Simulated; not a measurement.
# BaAl2H: what a guessed cell relaxes into

Aim: relax a trial structure of BaAl2H and see where it ends.

Program: an electronic-structure code. Level of theory: DFT PBE, scalar-relativistic, plane waves, PAW. These are calculated values, not measurements.

## 1. The starting structure

Symmetry: P4/mmm, No. 123, tetragonal system. The conventional cell has a = 3.134 Å, b = 3.134 Å, c = 7.261 Å, α = 90.00°, β = 90.00°, γ = 90.00°. Ba (site symmetry 4/mmm) has 2 Al at 2.26 Å as nearest neighbours. Around Al (site symmetry 4mm) lie 1 H at 1.37 Å. Around H (site symmetry 4/mmm) lie 2 Al at 1.37 Å.

Structure file:

```cif
data_structure
_symmetry_space_group_name_H-M 'P4/mmm'
_symmetry_Int_Tables_number 123
_cell_length_a 3.1335
_cell_length_b 3.1335
_cell_length_c 7.2611
_cell_angle_alpha 90.000
_cell_angle_beta 90.000
_cell_angle_gamma 90.000
_cell_volume 71.30
loop_
_atom_site_label
_atom_site_type_symbol
_atom_site_symmetry_multiplicity
_atom_site_Wyckoff_symbol
_atom_site_fract_x
_atom_site_fract_y
_atom_site_fract_z
_atom_site_occupancy
Ba1 Ba 1 a 0.00000 0.00000 0.00000 1
Al1 Al 2 g 0.00000 0.00000 0.31098 1
H1 H 1 b 0.00000 0.00000 0.50000 1
```

A structure generator made this guess: random cell by space group and Wyckoff sites (P4/mmm, No. 123). Lengths come from tabulated atomic sizes and are only a guess.

## 2. The guess as it stands, on a coarse mesh

Contents of input.yaml:

```yaml
crystal:
  lattice:
    - [3.13351247, 0.0, 0.0]
    - [0.0, 3.13351247, 0.0]
    - [0.0, 0.0, 7.26110386]
  atoms:
    - { symbol: Ba, position: [0.0, 0.0, 0.0] }
    - { symbol: Al, position: [0.0, 0.0, 0.31097851] }
    - { symbol: Al, position: [0.0, 0.0, 0.68902149] }
    - { symbol: H, position: [0.0, 0.0, 0.5] }
basis:
  ecutwfc: 420
kpoints:
  mp_grid: { grid: [6, 6, 4] }
hamiltonian:
  xc: pbe
scf:
  occupations: { method: gaussian, width: 0.1 }
  lower_state_search: "off"
output:
  forces: true
  stress: true
  eigenvalues: true
```

Run with:

```bash
$ dft run input.yaml --threads 1 --pin off --max-ram 2048MiB --backend cpu --events-out ev --progress --plain --runs-dir out
```

Output (excerpt; [...] marks lines left out):

```text
[...]
SCF converged after 8 iterations
Free energy (F): -7031.977915 eV
[...]
E sigma→0 (E₀):  -7031.974237 eV
Entropy (-TS):   -0.007356 eV (-1.839 meV/atom)
Fermi energy:    8.986950 eV
[...]
--- Forces (eV/Å), atoms counted from 1 ---
  atom   1  Ba    -0.00000000    -0.00000000     0.00000000
  atom   2  Al     0.00000000     0.00000000     2.56069551
  atom   3  Al     0.00000000     0.00000000    -2.56069551
  atom   4  H      0.00000000    -0.00000000     0.00000000
[...]
--- Stress (GPa, compression-positive) ---
       -3.102040       0.000000       0.000000
        0.000000      -3.102040       0.000000
        0.000000       0.000000     110.542357
  P = ⅓ Tr σ = 34.7794 GPa (347.794 kbar)
--- Band table (eV; the first three rows and the last of 30) ---
  k-point 0: bands = ["-20.0199", "-6.7554", "-3.0028", "-3.0028", "-1.3699", "5.1215", "5.1914", "8.2032", "8.7386", "12.6122", "12.6122", "13.0107", "13.5961"]
[...]
```

It took 2.1 s on 1 thread of Arm Neoverse V2, shared host; peak memory 0.4 GiB.

The probe gives pressure 34.8 GPa, largest force 2.56 eV/Å, gap on this mesh none (metal). A guess like this is first relaxed loosely on the coarse mesh.

## 3. A loose first relaxation

input.yaml: that of step 2 with these lines changed.

```diff
@@ -23 +23,6 @@
   eigenvalues: true
+relax:
+  adjacent_minimum: "off"
+  f_tol: 0.04
+  max_steps: 70
+  cell: { stress_tol: 0.4 }
```

Run with:

```bash
$ dft run input.yaml --threads 1 --pin off --max-ram 2048MiB --backend cpu --events-out ev --progress --plain --runs-dir out
```

Output:

```text
Warning: RAYON_NUM_THREADS=1 ignored (pool sized by the plan → 1); use --threads N
Engine: dft, aarch64-unknown-linux-gnu
Pseudopotentials: kind: paw
Pseudopotential: Ba, paw, valence charge 10, recommended cutoff 420 eV (normal), Ba.paw
Pseudopotential: Al, paw, valence charge 3, recommended cutoff 420 eV (normal), Al.paw
Pseudopotential: H, paw, valence charge 1, recommended cutoff 420 eV (normal), H.paw
Functional definition: PBE
  parameter kappa = 0.804
  parameter beta = 0.06672455060314922
  exchange = pbe_x(kappa = kappa, mu = beta*pi^2/3)
  correlation = pbe_c(beta = beta)
Crystal: 4 atoms, lattice volume = 71.296 Å³
Basis set: ecut = 420 eV, 1385 PW (Γ), exchange–correlation on 48×48×100 points (8 copies of the dense FFT grid, shifted against one another)
Bands: 13, of which v1, the nominal top of the filled ones, is band 9 counted from 1 (8 counted from 0)
Symmetry: 16 space group operations
Space group: P4/mmm (ITA 123), of the structure as read, at distance tolerance 4.1e-5 Å
k-points: 30 of 144
Non-local potential: Ba, projectors of the file, l = 0: 3, l = 1: 2, l = 2: 2, l = 3: 2
Non-local potential: Al, projectors of the file, l = 0: 2, l = 1: 2, l = 2: 1
Non-local potential: H, projectors of the file, l = 0: 2, l = 1: 1
PAW form: soft (Blöchl's): semilocal exchange-correlation on the pseudo side does not see the compensation charge
PAW one-centre angular grid: Ba, 194 points (default); XC on 64 Gauss nodes
PAW one-centre angular grid: Al, 110 points (default); XC on 64 Gauss nodes
PAW one-centre angular grid: H, 110 points (default); XC on 64 Gauss nodes
Initial density: superposition of atomic densities (neutral atoms: chi_scale 0, normalization atom), corrected by the library's trained network
Initial wavefunctions: pseudopotential atomic-orbital guess
Functional: x = pbe(κ = 0.804, μ = 0.2195149727645171), c = pbe(β = 0.06672455060314922)
SCF iter   1: F=—  HF=-7032.035165 eV  |F-HF|=—  |Δ(HF+E_count)|=         —  Δρ=1.23e-2  dr2=2.64e-1  ethr=1.77e-3  ⟨swp⟩=8.0  Hψ=3273  notcnv=0
preconditioner: auto → none  [metal: Δε(μ)=0.091 eV  Ē_g=10.149 eV  σ=0.100 eV  W_gap=0.48  n_scr=8 (ndim 8)  ℏωp=17.0 eV  f_vac=0.000  D(μ)=1.53/eV (n_scr^D=4)  sad-step TF]
SCF iter   2: F=—  HF=-7031.992615 eV  |F-HF|=—  |Δ(HF+E_count)|=   4.26e-2  Δρ=6.43e-3  dr2=7.57e-2  ethr=1.56e-3  ⟨swp⟩=1.7  Hψ=665  notcnv=0  defer=5
SCF iter   3: F=—  HF=-7031.978053 eV  |F-HF|=—  |Δ(HF+E_count)|=   1.46e-2  Δρ=8.51e-4  dr2=1.36e-3  ethr=4.45e-4  ⟨swp⟩=2.3  Hψ=589  notcnv=0  defer=8
SCF iter   4: F=—  HF=-7031.978026 eV  |F-HF|=—  |Δ(HF+E_count)|=   2.75e-5  Δρ=2.88e-4  dr2=5.02e-4  ethr=8.03e-6  ⟨swp⟩=2.7  Hψ=748  notcnv=0  defer=9
SCF iter   5: F=—  HF=-7031.977969 eV  |F-HF|=—  |Δ(HF+E_count)|=   5.73e-5  Δρ=1.73e-4  dr2=1.19e-4  ethr=2.96e-6  ⟨swp⟩=2.1  Hψ=490  notcnv=0  defer=9
SCF iter   6: F=—  HF=-7031.977954 eV  |F-HF|=—  |Δ(HF+E_count)|=   1.46e-5  Δρ=9.75e-5  dr2=3.77e-5  ethr=6.98e-7  ⟨swp⟩=1.0  Hψ=380  notcnv=0  defer=9
SCF iter   7: F=—  HF=-7031.977915 eV  |F-HF|=—  |Δ(HF+E_count)|=   3.87e-5  Δρ=3.04e-5  dr2=3.33e-6  ethr=2.22e-7  ⟨swp⟩=2.3  Hψ=567  notcnv=0  defer=9
SCF iter   8: F=-7031.977915 eV  HF=-7031.977915 eV  |F-HF|=5.96e-8  |Δ(HF+E_count)|=   6.22e-7  Δρ=5.78e-6  dr2=7.46e-8  ethr=5.88e-10  ⟨swp⟩=5.9  Hψ=2422  notcnv=0
SCF 1 converged in 8 iterations: F = -7031.977915 eV  dr2 = 7.46e-8
relax step   1: F+E_penalty+E_count = -7031.97791477 eV  Δ(F+E_penalty+E_count) = +0.000e0 eV  max|allowed force component| = 2.561e0 eV/Å  Δτ_max = 0.0000 Å  P = +34.779 GPa  Ω = 71.296 Å³  (8 SCF iters, dr2 threshold 1.00e-7 eV, accepted)
Crystal: 4 atoms, lattice volume = 74.492 Å³
Basis set: ecut = 420 eV, 1465 PW (Γ), exchange–correlation on 48×48×100 points (8 copies of the dense FFT grid, shifted against one another)
Initial density: handed on by an earlier stage of this run
Initial wavefunctions: those handed on with the density
iter 1 solved again at ethr=1.32e-3 eV; its pass at ethr=3.10e-3 eV (dr2=2.25e-1 eV) is discarded
SCF iter   1: F=—  HF=-7034.146622 eV  |F-HF|=—  |Δ(HF+E_count)|=         —  Δρ=8.74e-3  dr2=2.24e-1  ethr=1.32e-3  ⟨swp⟩=1.0  Hψ=3563  notcnv=0
preconditioner: auto → none  [metal: Δε(μ)=0.037 eV  Ē_g=9.969 eV  σ=0.100 eV  W_gap=0.20  n_scr=8 (ndim 8)  ℏωp=16.7 eV  f_vac=0.000  D(μ)=3.61/eV (n_scr^D=38)]
SCF iter   2: F=—  HF=-7034.269869 eV  |F-HF|=—  |Δ(HF+E_count)|=   1.23e-1  Δρ=1.13e-2  dr2=1.01e0  ethr=1.32e-3  ⟨swp⟩=3.8  Hψ=762  notcnv=0  recentre
SCF iter   3: F=—  HF=-7034.115825 eV  |F-HF|=—  |Δ(HF+E_count)|=   1.54e-1  Δρ=4.06e-3  dr2=1.51e-2  ethr=1.32e-3  ⟨swp⟩=3.0  Hψ=835  notcnv=0  defer=9
SCF iter   4: F=—  HF=-7034.128709 eV  |F-HF|=—  |Δ(HF+E_count)|=   1.29e-2  Δρ=5.84e-3  dr2=1.95e-1  ethr=8.90e-5  ⟨swp⟩=2.4  Hψ=860  notcnv=0  defer=9
SCF iter   5: F=—  HF=-7034.111089 eV  |F-HF|=—  |Δ(HF+E_count)|=   1.76e-2  Δρ=1.10e-3  dr2=6.54e-3  ethr=8.90e-5  ⟨swp⟩=2.5  Hψ=666  notcnv=0  defer=10
SCF iter   6: F=—  HF=-7034.110483 eV  |F-HF|=—  |Δ(HF+E_count)|=   6.06e-4  Δρ=1.45e-4  dr2=8.45e-5  ethr=3.85e-5  ⟨swp⟩=1.1  Hψ=404  notcnv=0  defer=10
SCF iter   7: F=—  HF=-7034.110486 eV  |F-HF|=—  |Δ(HF+E_count)|=   2.87e-6  Δρ=3.96e-5  dr2=4.90e-6  ethr=4.97e-7  ⟨swp⟩=2.3  Hψ=632  notcnv=0  defer=10
SCF iter   8: F=-7034.110485 eV  HF=-7034.110485 eV  |F-HF|=2.48e-7  |Δ(HF+E_count)|=   6.34e-7  Δρ=9.02e-6  dr2=2.96e-7  ethr=2.35e-9  ⟨swp⟩=6.8  Hψ=2439  notcnv=0
the search or the solves at the SCF's close seem to have found levels that the self-consistency loop had missed (the run counts 1). By its estimate they hold under 1e-12 electrons; where the run keeps them, the occupations were computed again with them
SCF 2 converged in 8 iterations: F = -7034.110485 eV  dr2 = 2.96e-7
relax step   2: F+E_penalty+E_count = -7034.11048473 eV  Δ(F+E_penalty+E_count) = -2.133e0 eV  max|allowed force component| = 4.508e-1 eV/Å  Δτ_max = 0.0375 Å  P = +25.285 GPa  Ω = 74.492 Å³  energy of the carried Pulay correction = -1.177e-3 eV  (8 SCF iters, dr2 threshold 4.00e-7 eV, accepted)
Crystal: 4 atoms, lattice volume = 77.876 Å³
Basis set: ecut = 420 eV, 1523 PW (Γ), exchange–correlation on 48×48×100 points (8 copies of the dense FFT grid, shifted against one another)
iter 1 solved again at ethr=9.74e-4 eV; its pass at ethr=3.10e-3 eV (dr2=1.66e-1 eV) is discarded
SCF iter   1: F=—  HF=-7035.601788 eV  |F-HF|=—  |Δ(HF+E_count)|=         —  Δρ=8.27e-3  dr2=1.65e-1  ethr=9.74e-4  ⟨swp⟩=1.1  Hψ=3609  notcnv=0
preconditioner: auto → none  [metal: Δε(μ)=0.038 eV  Ē_g=9.898 eV  σ=0.100 eV  W_gap=0.21  n_scr=8 (ndim 8)  ℏωp=16.3 eV  f_vac=0.000  D(μ)=2.51/eV (n_scr^D=18)]
SCF iter   2: F=—  HF=-7035.698649 eV  |F-HF|=—  |Δ(HF+E_count)|=   9.69e-2  Δρ=9.93e-3  dr2=8.43e-1  ethr=9.73e-4  ⟨swp⟩=3.9  Hψ=808  notcnv=0  recentre
SCF iter   3: F=—  HF=-7035.578707 eV  |F-HF|=—  |Δ(HF+E_count)|=   1.20e-1  Δρ=4.58e-3  dr2=1.72e-2  ethr=9.73e-4  ⟨swp⟩=3.4  Hψ=859  notcnv=0  defer=9
SCF iter   4: F=—  HF=-7035.576588 eV  |F-HF|=—  |Δ(HF+E_count)|=   2.12e-3  Δρ=2.43e-3  dr2=3.59e-2  ethr=1.01e-4  ⟨swp⟩=2.2  Hψ=757  notcnv=0  defer=9
SCF iter   5: F=—  HF=-7035.573149 eV  |F-HF|=—  |Δ(HF+E_count)|=   3.44e-3  Δρ=9.50e-4  dr2=4.95e-3  ethr=1.01e-4  ⟨swp⟩=1.1  Hψ=394  notcnv=0  defer=9
SCF iter   6: F=—  HF=-7035.572645 eV  |F-HF|=—  |Δ(HF+E_count)|=   5.04e-4  Δρ=2.82e-4  dr2=4.11e-4  ethr=2.91e-5  ⟨swp⟩=1.8  Hψ=532  notcnv=0  defer=9
SCF iter   7: F=—  HF=-7035.572607 eV  |F-HF|=—  |Δ(HF+E_count)|=   3.86e-5  Δρ=9.08e-5  dr2=4.20e-5  ethr=2.42e-6  ⟨swp⟩=1.3  Hψ=435  notcnv=0  defer=10
SCF iter   8: F=—  HF=-7035.572469 eV  |F-HF|=—  |Δ(HF+E_count)|=   1.38e-4  Δρ=1.88e-5  dr2=1.39e-6  ethr=2.47e-7  ⟨swp⟩=2.5  Hψ=589  notcnv=0  defer=10
SCF iter   9: F=-7035.572469 eV  HF=-7035.572469 eV  |F-HF|=1.88e-8  |Δ(HF+E_count)|=   8.60e-8  Δρ=4.97e-6  dr2=3.04e-8  ethr=2.35e-9  ⟨swp⟩=8.0  Hψ=2292  notcnv=0
SCF 3 converged in 9 iterations: F = -7035.572469 eV  dr2 = 3.04e-8
relax step   3: F+E_penalty+E_count = -7035.57246860 eV  Δ(F+E_penalty+E_count) = -1.462e0 eV  max|allowed force component| = 2.496e-1 eV/Å  Δτ_max = 0.0042 Å  P = +17.832 GPa  Ω = 77.876 Å³  energy of the carried Pulay correction = -2.368e-3 eV  (9 SCF iters, dr2 threshold 4.00e-7 eV, accepted)
[... from here on, the SCF cycles and remarks between the steps are left out ...]
relax step   4: F+E_penalty+E_count = -7036.56524202 eV  Δ(F+E_penalty+E_count) = -9.928e-1 eV  max|allowed force component| = 2.008e-1 eV/Å  Δτ_max = 0.0043 Å  P = +12.338 GPa  Ω = 81.281 Å³  energy of the carried Pulay correction = -3.513e-3 eV  (9 SCF iters, dr2 threshold 4.00e-7 eV, accepted)
relax step   5: F+E_penalty+E_count = -7037.22940408 eV  Δ(F+E_penalty+E_count) = -6.642e-1 eV  max|allowed force component| = 1.908e-1 eV/Å  Δτ_max = 0.0071 Å  P = +8.250 GPa  Ω = 85.057 Å³  energy of the carried Pulay correction = -4.725e-3 eV  (10 SCF iters, dr2 threshold 4.00e-7 eV, accepted)
relax step   6: F+E_penalty+E_count = -7037.63269229 eV  Δ(F+E_penalty+E_count) = -4.033e-1 eV  max|allowed force component| = 1.091e-1 eV/Å  Δτ_max = 0.0110 Å  P = +4.927 GPa  Ω = 89.212 Å³  energy of the carried Pulay correction = -5.994e-3 eV  (10 SCF iters, dr2 threshold 4.00e-7 eV, accepted)
relax step   7: F+E_penalty+E_count = -7037.85142918 eV  Δ(F+E_penalty+E_count) = -2.187e-1 eV  max|allowed force component| = 5.766e-2 eV/Å  Δτ_max = 0.0119 Å  P = +2.113 GPa  Ω = 94.389 Å³  energy of the carried Pulay correction = -7.488e-3 eV  (7 SCF iters, dr2 threshold 4.00e-7 eV, accepted)
relax step   8: F+E_penalty+E_count = -7037.91254027 eV  Δ(F+E_penalty+E_count) = -6.111e-2 eV  max|allowed force component| = 1.390e-4 eV/Å  Δτ_max = 0.0105 Å  P = +0.258 GPa  Ω = 98.185 Å³  energy of the carried Pulay correction = -8.527e-3 eV  (7 SCF iters, dr2 threshold 4.00e-7 eV, accepted)
relax step   9: F+E_penalty+E_count = -7037.91386321 eV  Δ(F+E_penalty+E_count) = -1.323e-3 eV  max|allowed force component| = 4.000e-3 eV/Å  Δτ_max = 0.0013 Å  P = +0.041 GPa  Ω = 98.532 Å³  energy of the carried Pulay correction = -8.619e-3 eV  (6 SCF iters, dr2 threshold 4.00e-7 eV, accepted)
relax step  10: F+E_penalty+E_count = -7037.98724607 eV  Δ(F+E_penalty+E_count) = -7.338e-2 eV  max|allowed force component| = 1.193e-2 eV/Å  Δτ_max = 0.0000 Å  P = +0.567 GPa  Ω = 98.532 Å³  stress off target by 1.28e0 GPa  SCF on the basis re-selected at this cell (its energy is not comparable with the rows above)  (7 SCF iters)
relax step  11: F+E_penalty+E_count = -7037.99116937 eV  Δ(F+E_penalty+E_count) = -3.923e-3 eV  max|allowed force component| = 1.100e-2 eV/Å  Δτ_max = 0.0025 Å  P = +0.046 GPa  Ω = 100.324 Å³  energy of the carried Pulay correction = -4.492e-4 eV  (6 SCF iters, dr2 threshold 4.00e-7 eV, accepted)
iter 1 solved again at ethr=1.04e-6 eV; its pass at ethr=3.10e-3 eV (dr2=1.77e-4 eV) is discarded
SCF iter   1: F=—  HF=-7037.991642 eV  |F-HF|=—  |Δ(HF+E_count)|=         —  Δρ=4.92e-5  dr2=1.65e-7  ethr=1.04e-6  ⟨swp⟩=2.8  Hψ=4199  notcnv=0
eigensolver tolerance schedule: the retry pair's looser diagonalisation over-reported the residual by 1071.03 of it (diagonalisation noise at 0.56 of the residual, at the tolerance the schedule requests for it); recorded, not acted on — ethr = c·dr2/N_el stays at c = 1.0e-1
preconditioner: auto → Kerker (q_TF=auto, 2.030 Å⁻¹)  [metal: Δε(μ)=0.076 eV  Ē_g=4.865 eV  σ=0.100 eV  W_gap=0.38  n_scr=10 (ndim 8)  ℏωp=11.1 eV  f_vac=0.000  D(μ)=1.33/eV (n_scr^D=4)]
SCF iter   2: F=—  HF=-7037.991615 eV  |F-HF|=—  |Δ(HF+E_count)|=   2.66e-5  Δρ=2.50e-5  dr2=7.64e-8  ethr=9.70e-10  ⟨swp⟩=2.4  Hψ=673  notcnv=0
SCF iter   3: F=—  HF=-7037.991623 eV  |F-HF|=—  |Δ(HF+E_count)|=   7.96e-6  Δρ=2.28e-6  dr2=8.96e-9  ethr=4.49e-10  ⟨swp⟩=2.0  Hψ=522  notcnv=0
SCF iter   4: F=—  HF=-7037.991623 eV  |F-HF|=—  |Δ(HF+E_count)|=   5.97e-9  Δρ=1.27e-6  dr2=2.67e-9  ethr=1.51e-11  ⟨swp⟩=5.8  Hψ=1900  notcnv=0
SCF iter   5: F=-7037.991623 eV  HF=-7037.991623 eV  |F-HF|=1.30e-10  |Δ(HF+E_count)|=   1.06e-8  Δρ=2.82e-7  dr2=4.12e-10  ethr=1.51e-11  ⟨swp⟩=4.0  Hψ=1165  notcnv=0
SCF 12 converged in 5 iterations: F = -7037.991623 eV  dr2 = 4.12e-10
relax step  12: F+E_penalty+E_count = -7037.99162300 eV  Δ(F+E_penalty+E_count) = -4.536e-4 eV  max|allowed force component| = 1.111e-2 eV/Å  Δτ_max = 0.0000 Å  P = +0.046 GPa  Ω = 100.324 Å³  stress off target by 1.38e-1 GPa  SCF on the basis re-selected at this cell (its energy is not comparable with the rows above)  (5 SCF iters)
basis re-selected at this cell: Δ(F+E_penalty+E_count) = -4.536e-4 eV, ΔP = +0.000 GPa vs the last step (what re-selecting the basis moved, of the pressure what is left beyond the Pulay correction that the steps carried, after the strain that the cell walked since its last selection, with what the two solves' SCF thresholds leave and, on support functions, any second-order correction that the steps lacked; it is no measure of the basis error at this ecutwfc). This SCF's stress stands 1.38e-1 GPa from its target on what of the cell is left free (relax.cell.stress_tol is 4.00e-1 GPa) and its largest allowed force component is 1.11e-2 eV/Å (relax.f_tol is 4.00e-2 eV/Å): within both
SCF converged after 5 iterations
Free energy (F): -7037.991623 eV
Harris-Foulkes:  -7037.991623 eV  (|F-HF|=1.30e-10)
Internal energy: -7037.984962 eV  (E = F + TS)
E sigma→0 (E₀):  -7037.988292 eV
Entropy (-TS):   -0.006661 eV (-1.665 meV/atom)
Fermi energy:    5.832926 eV
--- Per-component energies (eV) ---
  E_band       = -70.384979
  E_kinetic    = 223.577307
  E_local      = -609.585372  (includes V_loc(G=0)·N_el)
  E_nonlocal   = 81.395572
  E_hartree    = 239.585137
  E_xc         = -253.324106
  E_vxc        = -201.154368  (∫ρ·V_xc dr)
  E_paw        = -6161.131467  (= ΣΔE_a)
  E_vpaw       = -43.787549  (= ΣTr[D̂ρ^β])
  E_aug_tail   = -0.001251  (compensation charges beyond the density's cutoff)
  E_ewald      = -558.500781
  E_smearing   = -0.006661  (= −TS)
  E_closure    = -0.000000  (closes the sum)
  Σ components = -7037.991623   (vs F -7037.991623, Δ=0.00e0)
--- Forces (eV/Å), atoms counted from 1 ---
  atom   1  Ba    -0.00000000     0.00000000     0.00000000
  atom   2  Al     0.00000000     0.00000000     0.01110956
  atom   3  Al     0.00000000     0.00000000    -0.01110956
  atom   4  H      0.00000000     0.00000000     0.00000000
  max |Σ_I F_I| component: 1.31e-32 eV/Å
--- Stress (GPa, compression-positive) ---
       -0.000489       0.000000       0.000000
        0.000000      -0.000489       0.000000
        0.000000       0.000000       0.138349
  P = ⅓ Tr σ = 0.0458 GPa (0.458 kbar)
--- Band table (eV; the first three rows and the last of 30) ---
  k-point 0: bands = ["-23.2310", "-8.4912", "-6.6816", "-6.6816", "-2.4685", "0.1518", "1.6634", "5.0956", "5.4381", "7.0443", "7.8709", "10.9099", "11.1060"]
  k-point 1: bands = ["-23.2310", "-8.4916", "-6.6816", "-6.6816", "-2.4310", "-0.1024", "2.0874", "5.0313", "5.4381", "6.1327", "8.8877", "10.9274", "11.0390"]
  k-point 2: bands = ["-23.2310", "-8.4919", "-6.6816", "-6.6816", "-2.3904", "-0.3009", "2.5177", "4.8588", "5.4382", "5.6579", "9.5649", "10.9778", "10.9869"]
  k-point 29: bands = ["-22.2158", "-9.3642", "-9.3642", "-7.4688", "0.4191", "3.5456", "5.0905", "5.2509", "5.2509", "6.4848", "6.4848", "7.3183", "7.4436"]
--- Relaxed structure (10 steps of the walk, 10 accepted, 2 SCFs on fresh bases) ---
  F+E_penalty+E_count = -7037.99162300 eV   max|allowed force component| = 1.111e-2 eV/Å   (the final SCF, on the basis selected at the relaxed cell)
  cell:  # Å, volume = 100.3243 Å³
    - [3.1976007978931444, 7.277017446866141e-35, 0.0]
    - [7.277017446866141e-35, 3.1976007978931444, 0.0]
    - [0.0, 0.0, 9.812005631360035]
  atoms:
    - { symbol: Ba, position: [-1.0725270609532014e-34, -1.4101433053624358e-35, 0.0] }
    - { symbol: Al, position: [3.582335023444562e-35, 2.7646960966355887e-36, 0.323411884014237] }
    - { symbol: Al, position: [4.374998077147837e-35, 5.405655821231452e-36, 0.6765881159857631] }
    - { symbol: H, position: [2.767937508939614e-35, 5.9310811357573156e-36, 0.49999999999999994] }
```

Wall time 31 s (1 thread of Arm Neoverse V2, shared host); peak memory 0.44 GiB.

The steps of the relaxation:

| step | E - E(step 1) (eV/cell) | largest force component (eV/Å) | pressure (GPa) | volume (Å³) |
| --- | --- | --- | --- | --- |
| 1 | 0.0000 | 2.5607 | 34.78 | 71.30 |
| 2 | -2.1326 | 0.4508 | 25.29 | 74.49 |
| 3 | -3.5946 | 0.2496 | 17.83 | 77.88 |
| 4 | -4.5873 | 0.2008 | 12.34 | 81.28 |
| 5 | -5.2515 | 0.1908 | 8.25 | 85.06 |
| 6 | -5.6548 | 0.1091 | 4.93 | 89.21 |
| 7 | -5.8735 | 0.0577 | 2.11 | 94.39 |
| 8 | -5.9346 | 0.0001 | 0.26 | 98.18 |
| 9 | -5.9359 | 0.0040 | 0.04 | 98.53 |
| 10 | -6.0093 | 0.0119 | 0.57 | 98.53 |
| 11 | -6.0133 | 0.0110 | 0.05 | 100.32 |
| 12 | -6.0137 | 0.0111 | 0.05 | 100.32 |

Step 1 is the start. Steps 10, 12 each repeat the geometry before them on a plane-wave basis chosen anew, so the energy can jump there without any move.

|  | before | after | change |
| --- | --- | --- | --- |
| a (Å) | 3.134 | 3.198 | +2.0 % |
| b (Å) | 3.134 | 3.198 | +2.0 % |
| c (Å) | 7.261 | 9.812 | +35.1 % |
| volume (Å³/atom) | 17.82 | 25.08 | +40.7 % |
| shortest distance (Å) | 1.373 | 1.733 | +26.2 % |
| space group (0.01 Å) | P4/mmm | P4/mmm | same |

Forces and stress were held to the start's 16 operations: a distortion of lower symmetry was not tested.

(Part 1 of 2 ends here.)
